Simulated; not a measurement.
# C2HFO, SMILES FC1=CO1: energies of removing a hydrogen

Program: the Python package of the program (0.2.0).

Typed at the interpreter:
```pycon
>>> from dataclasses import dataclass
>>> import dft as az
>>> @dataclass
... class Settings:
...     basis: str = "6-31G*"
...     level: str = "mp2"
...
>>> opts = Settings()
>>> def energy(molecule, charge=0, unpaired=0):
...     calc = (
...         molecule.calculation()
...         .basis(gaussian=opts.basis)
...         .correlation(opts.level, electrons="valence")
...     )
...     if charge:
...         calc = calc.charge(charge)
...     if unpaired:
...         calc = calc.spin("collinear", total=unpaired)
...     return calc.run(threads=1, pin="off").report["free_energy_ev"]
...
>>> def without(molecule, index):
...     rest = az.Crystal.molecule()
...     for i, site in enumerate(molecule.cartesian_sites):
...         if i != index:
...             rest = rest.atom(site.symbol, site.position_ang)
...     return rest
...
>>> system = (
...     az.Crystal.molecule()
...     .atom("F", (-0.6359, -0.8019, 1.5936))
...     .atom("C", (-0.2372, -0.3749, 0.4164))
...     .atom("C", (0.2142, 0.4945, -0.4103))
...     .atom("O", (0.0964, -0.7788, -0.8446))
...     .atom("H", (0.6124, 1.3875, -0.7966))
... )
>>> whole = energy(system, 0)
>>> hydrogen = energy(az.Crystal.molecule().atom("H", (0, 0, 0)), 0, 1)
>>> print(f"E(molecule) = {whole:.5f} eV, E(H) = {hydrogen:.5f} eV")
E(molecule) = -6829.84055 eV, E(H) = -13.55761 eV
>>> for index in [4]:
...     radical = energy(without(system, index), 0, 1)
...     print(f"H{index}: homolysis {23.060548 * (radical + hydrogen - whole):.1f} kcal/mol")
...     anion = energy(without(system, index), -1)
...     print(f"H{index}: loss of a proton {23.060548 * (anion - whole):.1f} kcal/mol")
...
H4: homolysis 76.3 kcal/mol
H4: loss of a proton 395.2 kcal/mol
```

Notes:
- The settings weren't tested for convergence.
- The geometry is a force-field or estimated start, not a minimum of this method, and the basis set is short of its limit. All parts are taken at fixed geometry, without zero-point energy.
- Anions want diffuse functions, which this basis lacks.
- The whole script took 3.1 s on 1 thread of Arm Neoverse N1, on a shared host, peak memory 0.16 GiB.
